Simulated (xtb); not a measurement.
**CH3F3SSi (SMILES FC[Si](F)(F)S) at GFN2-xTB**

Wanted: a structure relaxation of CH3F3SSi. 

The calculation is run with xtb 6.7.1.

5 further runs of the same task are left out: 5 set aside as unsound or not needed.

### Step 1. Starting point

The species is CH3F3SSi (9 atoms), meant as a singlet with charge 0. SMILES: `FC[Si](F)(F)S`. The shape comes from a force field and isn't a relaxed structure. This is one conformer, not always the lowest. The run starts from this shape.

Bond lengths: F1–C2 1.371 Å, C2–Si3 1.863 Å, Si3–F4 1.505 Å, Si3–F5 1.621 Å, Si3–S6 2.155 Å, C2–H7 1.124 Å, C2–H8 1.091 Å, S6–H9 1.361 Å. Some angles: F1–C2–Si3 113.1°, C2–Si3–F4 110.3°, C2–Si3–F5 108.0°, C2–Si3–S6 110.3°, F4–Si3–F5 108.7°, F4–Si3–S6 111.0°, F5–Si3–S6 108.5°, F1–C2–H7 105.6°, F1–C2–H8 107.9°, Si3–C2–H7 112.7°.

### Step 2. A structure relaxation at GFN2-xTB

File geom.xyz:

```xyz
9

F      0.11940    -1.58010     1.07660
C      0.71800    -0.92060     0.03380
Si    -0.29000     0.51230    -0.59880
F     -1.55980     0.01520    -1.23610
F      0.58790     1.28370    -1.72220
S     -0.71600     1.89000     1.00240
H      1.72790    -0.60570     0.41420
H      0.92070    -1.65060    -0.75160
H     -1.41950     1.00940     1.76440
```

The run is started by

```
$ xtb --json -o --chrg 0 -- geom.xyz | tee xtb.out
```

The log of the run:

```text
* xtb version 6.7.1
   ID    Z sym.   atoms
    1    9 F      1, 4, 5
    2    6 C      2
    3   14 Si     3
    4   16 S      6
    5    1 H      7-9

           -------------------------------------------------
          |                Calculation Setup                |
           -------------------------------------------------

          program call               : xtb --json -o --chrg 0 -- geom.xyz
          coordinate file            : geom.xyz
          omp threads                :                     1

           -------------------------------------------------
          |                 G F N 2 - x T B                 |
           -------------------------------------------------

      * Hamiltonian:
        H0-scaling (s, p, d)           1.850000    2.230000    2.230000
        zeta-weighting                 0.500000
      * Dispersion:
        s8                             2.700000
        a1                             0.520000
        a2                             5.000000
        s9                             5.000000
      * Repulsion:
        kExp                           1.500000    1.000000
        rExp                           1.000000
      * Coulomb:
        alpha                          2.000000
        third order                    shell-resolved
        anisotropic                    true
        a3                             3.000000
        a5                             4.000000
        cn-shift                       1.200000
        cn-exp                         4.000000
        max-rad                        5.000000

          ...................................................
          :                      SETUP                      :
          :.................................................:
          :  # basis functions                  39          :
          :  # atomic orbitals                  37          :
          :  # shells                           17          :
          :  # electrons                        38          :
          :  max. iterations                   250          :
          :  Hamiltonian                  GFN2-xTB          :
          :  restarted?                      false          :
          :  GBSA solvation                  false          :
          :  PC potential                    false          :
          :  electronic temp.          300.0000000     K    :
          :  accuracy                    1.0000000          :
          :  -> integral cutoff          0.2500000E+02      :
          :  -> integral neglect         0.1000000E-07      :
          :  -> SCF convergence          0.1000000E-05 Eh   :
          :  -> wf. convergence          0.1000000E-03 e    :
          :  Broyden damping             0.4000000          :
          :  net charge                          0          :
          :  unpaired electrons                  0          :
          ...................................................

 iter      E             dE          RMSdq      gap      omega  full diag
   1    -22.9692538 -0.229693E+02  0.713E+00    6.01       0.0  T
   2    -23.0500469 -0.807930E-01  0.354E+00    5.36       1.0  T
   3    -23.0565480 -0.650110E-02  0.187E+00    5.46       1.0  T
[... 9 lines of this table left out ...]
  13    -23.0661331 -0.357367E-10  0.926E-05    5.23     360.0  T

   *** convergence criteria satisfied after 13 iterations ***

         #    Occupation            Energy/Eh            Energy/eV
      -------------------------------------------------------------
         1        2.0000           -0.9446186             -25.7044
       ...           ...                  ...                  ...
        13        2.0000           -0.5445442             -14.8178
        14        2.0000           -0.5380945             -14.6423
        15        2.0000           -0.5091630             -13.8550
[... 8 lines of this table left out ...]
        24                         -0.0739612              -2.0126
       ...                                ...                  ...
        37                          1.1635270              31.6612
      -------------------------------------------------------------
                  HL-Gap            0.1922657 Eh            5.2318 eV
             Fermi-level           -0.3112920 Eh           -8.4707 eV

 SCC (total)                   0 d,  0 h,  0 min,  0.012 sec
 SCC setup                      ...        0 min,  0.000 sec (  0.992%)
 Dispersion                     ...        0 min,  0.000 sec (  0.305%)
 classical contributions        ...        0 min,  0.000 sec (  0.161%)
 integral evaluation            ...        0 min,  0.002 sec ( 14.716%)
 iterations                     ...        0 min,  0.006 sec ( 53.966%)
 molecular gradient             ...        0 min,  0.003 sec ( 28.808%)
 printout                       ...        0 min,  0.000 sec (  0.926%)

[... 3 lines left out ...]
         :: total energy             -22.958469873139 Eh    ::
[... 39 lines left out ...]
          :   energy convergence         0.5000000E-05 Eh   :
          :   grad. convergence          0.1000000E-02 Eh/α :
[... 26 lines left out ...]
 * total energy  :   -22.9584699 Eh     change       -0.1522338E-10 Eh
[... 16 lines left out ...]
 * total energy  :   -22.9655300 Eh     change       -0.7060127E-02 Eh
[... 16 lines left out ...]
 * total energy  :   -22.9678157 Eh     change       -0.2285669E-02 Eh
[... 16 lines left out ...]
 * total energy  :   -22.9680918 Eh     change       -0.2761105E-03 Eh
[... 16 lines left out ...]
 * total energy  :   -22.9682969 Eh     change       -0.2051387E-03 Eh
[... 16 lines left out ...]
 * total energy  :   -22.9683659 Eh     change       -0.6896499E-04 Eh
[... 16 lines left out ...]
 * total energy  :   -22.9684268 Eh     change       -0.6092723E-04 Eh
[... 16 lines left out ...]
 * total energy  :   -22.9684756 Eh     change       -0.4879876E-04 Eh
[... 16 lines left out ...]
 * total energy  :   -22.9685196 Eh     change       -0.4398016E-04 Eh
[... 16 lines left out ...]
 * total energy  :   -22.9685596 Eh     change       -0.4003356E-04 Eh
[... 16 lines left out ...]
 * total energy  :   -22.9686010 Eh     change       -0.4132975E-04 Eh
[... 16 lines left out ...]
 * total energy  :   -22.9686466 Eh     change       -0.4567862E-04 Eh
[... 16 lines left out ...]
 * total energy  :   -22.9686982 Eh     change       -0.5157609E-04 Eh
[... 16 lines left out ...]
 * total energy  :   -22.9687180 Eh     change       -0.1974920E-04 Eh
[... 16 lines left out ...]
 * total energy  :   -22.9687667 Eh     change       -0.4870263E-04 Eh
[... 16 lines left out ...]
 * total energy  :   -22.9687862 Eh     change       -0.1950709E-04 Eh
[... 16 lines left out ...]
 * total energy  :   -22.9688132 Eh     change       -0.2700002E-04 Eh
[... 18 lines left out ...]
 * total energy  :   -22.9688341 Eh     change       -0.2092154E-04 Eh
[... 16 lines left out ...]
 * total energy  :   -22.9688581 Eh     change       -0.2405719E-04 Eh
[... 16 lines left out ...]
 * total energy  :   -22.9688754 Eh     change       -0.1726473E-04 Eh
[... 27 lines left out ...]
 * total energy  :   -22.9686432 Eh     change        0.2322365E-03 Eh
[... 16 lines left out ...]
 * total energy  :   -22.9688543 Eh     change       -0.2111493E-03 Eh
[... 16 lines left out ...]
 * total energy  :   -22.9688853 Eh     change       -0.3099984E-04 Eh
[... 18 lines left out ...]
 * total energy  :   -22.9688930 Eh     change       -0.7721729E-05 Eh
[... 18 lines left out ...]
 * total energy  :   -22.9688966 Eh     change       -0.3563480E-05 Eh
[... 4 lines left out ...]
   *** GEOMETRY OPTIMIZATION CONVERGED AFTER 25 ITERATIONS ***
[... 2 lines left out ...]
 total energy gain   :        -0.0104267 Eh       -6.5429 kcal/mol
[... 15 lines left out ...]
 final structure:
[... 34 lines left out ...]
          |                Final Singlepoint                |
[... 18 lines left out ...]
          :  -> SCF convergence          0.1000000E-05 Eh   :
          :  -> wf. convergence          0.1000000E-03 e    :
[... 10 lines left out ...]
   *** convergence criteria satisfied after 3 iterations ***
[... 16 lines left out ...]
 SCC (total)                   0 d,  0 h,  0 min,  0.007 sec
 SCC setup                      ...        0 min,  0.000 sec (  0.928%)
 Dispersion                     ...        0 min,  0.000 sec (  0.410%)
 classical contributions        ...        0 min,  0.000 sec (  0.165%)
 integral evaluation            ...        0 min,  0.001 sec ( 21.815%)
 iterations                     ...        0 min,  0.002 sec ( 26.602%)
 molecular gradient             ...        0 min,  0.003 sec ( 48.145%)
 printout                       ...        0 min,  0.000 sec (  1.726%)

         :::::::::::::::::::::::::::::::::::::::::::::::::::::
         ::                     SUMMARY                     ::
         :::::::::::::::::::::::::::::::::::::::::::::::::::::
         :: total energy             -22.968896607647 Eh    ::
         :: gradient norm              0.000854917492 Eh/a0 ::
         :: HOMO-LUMO gap              5.165364626873 eV    ::
         ::.................................................::
         :: SCC energy               -23.066404169998 Eh    ::
         :: -> isotropic ES            0.056859556787 Eh    ::
         :: -> anisotropic ES         -0.000100251515 Eh    ::
         :: -> anisotropic XC         -0.004700358209 Eh    ::
         :: -> dispersion             -0.005923324658 Eh    ::
         :: repulsion energy           0.097507562351 Eh    ::
         :: add. restraining           0.000000000000 Eh    ::
         :: total charge               0.000000000000 e     ::
         :::::::::::::::::::::::::::::::::::::::::::::::::::::

           -------------------------------------------------
          |                Property Printout                |
           -------------------------------------------------

    * Orbital Energies and Occupations

         #    Occupation            Energy/Eh            Energy/eV
      -------------------------------------------------------------
         1        2.0000           -0.9261318             -25.2013
       ...           ...                  ...                  ...
         7        2.0000           -0.5681812             -15.4610
         8        2.0000           -0.5643759             -15.3574
         9        2.0000           -0.5611378             -15.2693
[... 20 lines of this table left out ...]
        30                          0.0864433               2.3522
       ...                                ...                  ...
        37                          0.9456592              25.7327
      -------------------------------------------------------------
                  HL-Gap            0.1898237 Eh            5.1654 eV
             Fermi-level           -0.3216098 Eh           -8.7514 eV

     #   Z          covCN         q      C6AA      α(0)
     1   9 F        0.789    -0.266    11.937     4.081
     2   6 C        3.505     0.010    21.950     6.941
     3  14 Si       3.169     0.656   140.207    25.119
[... 5 lines of this table left out ...]
     9   1 H        0.923     0.194     1.130     1.663

 Mol. C6AA /au·bohr⁶  :       1789.725620
 Mol. C8AA /au·bohr⁸  :      69355.515840
 Mol. α(0) /au        :         71.202955

Wiberg/Mayer (AO) data.
largest (>0.10) Wiberg bond orders for each atom

 ---------------------------------------------------------------------------
     #   Z sym  total        # sym  WBO       # sym  WBO       # sym  WBO
 ---------------------------------------------------------------------------
     1   9 F    0.989 --     2 C    0.949
     2   6 C    3.877 --     7 H    0.979     8 H    0.978     1 F    0.949
                             3 Si   0.823
     3  14 Si   4.163 --     4 F    1.109     5 F    1.108     6 S    1.087
                             2 C    0.823
     4   9 F    1.244 --     3 Si   1.109
     5   9 F    1.234 --     3 Si   1.108
     6  16 S    2.189 --     3 Si   1.087     9 H    0.934
     7   1 H    0.996 --     2 C    0.979
     8   1 H    0.996 --     2 C    0.978
     9   1 H    0.962 --     6 S    0.934
 ---------------------------------------------------------------------------

Topologies differ in total number of bonds
Writing topology from bond orders to xtbtopo.mol

molecular dipole:
                 x           y           z       tot (Debye)
 q only:        0.193      -0.167       0.188
   full:        0.473      -0.626       0.085       2.006
molecular quadrupole (traceless):
                xx          xy          yy          xz          yz          zz
 q only:        2.259      -0.120      -1.556      -2.291       3.911      -0.703
  q+dip:        3.773       0.759      -1.847      -1.233       3.587      -1.926
   full:        3.042       0.236      -1.621      -1.686       2.941      -1.421

           -------------------------------------------------
          |                Geometry Summary                 |
           -------------------------------------------------

      molecular mass/u    :      132.1800537
   center of mass at/Å    :       -0.3166755       0.4890014      -0.1467337
  moments of inertia/u·Å² :        0.2200739E+03   0.2585541E+03   0.3594267E+03
rotational constants/cm⁻¹ :        0.7659988E-01   0.6519963E-01   0.4690145E-01

 * 8 selected distances

     #   Z          #   Z                                           value/Å
     1   9 F        2   6 C                                       1.3809677
     2   6 C        3  14 Si                                      1.9042556
     3  14 Si       4   9 F                                       1.5997799
     3  14 Si       5   9 F                                       1.5960128
     3  14 Si       6  16 S                                       2.1122706 (max)
     2   6 C        7   1 H                                       1.0927898
     2   6 C        8   1 H                                       1.0927407 (min)
     6  16 S        9   1 H                                       1.3290089

 * 6 distinct bonds (by element types)

   Z      Z             #   av. dist./Å        max./Å        min./Å
   1 H    6 C           2     1.0927653     1.0927898     1.0927407
   6 C    9 F           1     1.3809677     1.3809677     1.3809677
   6 C   14 Si          1     1.9042556     1.9042556     1.9042556
   9 F   14 Si          2     1.5978964     1.5997799     1.5960128
   1 H   16 S           1     1.3290089     1.3290089     1.3290089
  14 Si  16 S           1     2.1122706     2.1122706     2.1122706

optimized geometry written to: xtbopt.xyz

           -------------------------------------------------
          | TOTAL ENERGY              -22.968896607647 Eh   |
          | GRADIENT NORM               0.000854917492 Eh/α |
          | HOMO-LUMO GAP               5.165364626873 eV   |
           -------------------------------------------------

------------------------------------------------------------------------
------------------------------------------------------------------------
 total:
 * wall-time:     0 d,  0 h,  0 min,  0.246 sec
 *  cpu-time:     0 d,  0 h,  0 min,  0.246 sec
 * ratio c/w:     1.000 speedup
 SCF:
 * wall-time:     0 d,  0 h,  0 min,  0.012 sec
 *  cpu-time:     0 d,  0 h,  0 min,  0.012 sec
 * ratio c/w:     1.000 speedup
 ANC optimizer:
 * wall-time:     0 d,  0 h,  0 min,  0.224 sec
 *  cpu-time:     0 d,  0 h,  0 min,  0.224 sec
 * ratio c/w:     1.000 speedup
```

Standard error:

```text
normal termination of xtb
```

It also wrote xtbopt.xyz:

```text
9
 energy: -22.968896607647 gnorm: 0.000854917492 xtb: 6.7.1
F            0.33079730934299       -1.25977168322723        1.35221846742758
C            0.69260880257802       -0.93328752766866        0.06009933957181
Si          -0.28765412507052        0.56717872883435       -0.58323145055150
F           -1.38033778650963        0.05044683769346       -1.63124191150462
F            0.66324471900091        1.41883823679344       -1.54121050387539
S           -1.12147601203980        1.79750096972972        0.91767981279123
H            1.76809441491314       -0.74067678728563        0.08062223233125
H            0.50815908191463       -1.82287402800806       -0.54710430669691
H           -1.08483640412981        0.87624525313855        1.87486832050668
```

It took 0.28 s on 1 thread of Intel Xeon Platinum 8259CL at 2.50GHz (Skylake/Cascade Lake), shared host.

Step by step:

```csv
step,energy from the first frame kept (eV)
0,0.0000
1,-0.1921
2,-0.2543
3,-0.2618
4,-0.2674
5,-0.2693
6,-0.2709
7,-0.2723
8,-0.2735
9,-0.2746
10,-0.2757
11,-0.2769
12,-0.2783
13,-0.2789
14,-0.2802
15,-0.2807
16,-0.2815
17,-0.2820
18,-0.2827
19,-0.2831
20,-0.2768
21,-0.2826
22,-0.2834
23,-0.2836
24,-0.2837
```

After the run. Bond lengths: F1–C2 1.381 Å, C2–Si3 1.904 Å, Si3–F4 1.600 Å, Si3–F5 1.596 Å, Si3–S6 2.112 Å, C2–H7 1.093 Å, C2–H8 1.093 Å, S6–H9 1.329 Å. Some angles: F1–C2–Si3 111.6°, C2–Si3–F4 108.6°, C2–Si3–F5 108.5°, C2–Si3–S6 115.0°, F4–Si3–F5 100.7°, F4–Si3–S6 112.6°, F5–Si3–S6 110.5°, F1–C2–H7 106.4°, F1–C2–H8 106.5°, Si3–C2–H7 112.0°.

### Step 3. Summary of results

At GFN2-xTB:

```
                      quantity          value
       total energy at the end   -22.96890 Eh
                 dipole moment         2.01 D
                   HOMO energy      -11.33 eV
                   LUMO energy       -6.17 eV
                 HOMO–LUMO gap        5.17 eV
             dispersion energy  -15.55 kJ/mol
mean polarisability (D4 model)     71.2 bohr³
```

**Reading.** At the final geometry: Bond lengths: F1–C2 1.381 Å, C2–Si3 1.904 Å, Si3–F4 1.600 Å, Si3–F5 1.596 Å, Si3–S6 2.112 Å, C2–H7 1.093 Å, C2–H8 1.093 Å, S6–H9 1.329 Å. Some angles: F1–C2–Si3 111.6°, C2–Si3–F4 108.6°, C2–Si3–F5 108.5°, C2–Si3–S6 115.0°, F4–Si3–F5 100.7°, F4–Si3–S6 112.6°, F5–Si3–S6 110.5°, F1–C2–H7 106.4°, F1–C2–H8 106.5°, Si3–C2–H7 112.0°. The optimisation took 25 steps and changed the energy by -0.284 eV. Mulliken charges run from -0.27 on F1 to +0.66 on Si3.
